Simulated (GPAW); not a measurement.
Crystal: HfGe.

```
Hf Ge
1.0
     3.93351    0.00000    0.00000
    -1.96675    3.40652    0.00000
     0.00000    0.00000    3.50962
Hf Ge
1 1
Direct
  0.00000 0.00000 0.50000
  0.33333 0.66667 0.50000
```

The cell was built by a generator and needn't be a form met in nature.

Base run:

```yaml
Program: GPAW 26.7.0
Functional: LDA
Potentials_or_basis: the program's PAW data sets (release 1.2.1) made for this functional
Cutoff: 600 eV
Basis: pw
k_mesh: 8 × 8 × 8
Occupations: fermi-dirac, width 0.05 eV
Spin: no spin polarisation
Hubbard_terms: Hf d U = 1 eV
```

Its results: band gap on the k mesh none (metal or under the smearing width); pressure 32.7 GPa.

Q: The run is repeated on the same cell with these changes: hubbard terms from Hf d U = 1 eV to none. What comes out?

A: Band gap on the k mesh none (metal or under the smearing width); pressure 31.1 GPa.

Caveats: the pressure on the cell as given is tens of GPa; U without spin polarisation on a metal has little footing (some runs); the U is typed as a test and isn't derived for this compound (some runs).

Wall times with 2 atoms in the input: LDA+U single point, 25 s; LDA single point, 25 s. They ran on one thread of Arm Neoverse V1. Each time covers all that its run computed. The hosts were shared, so the times are rough.
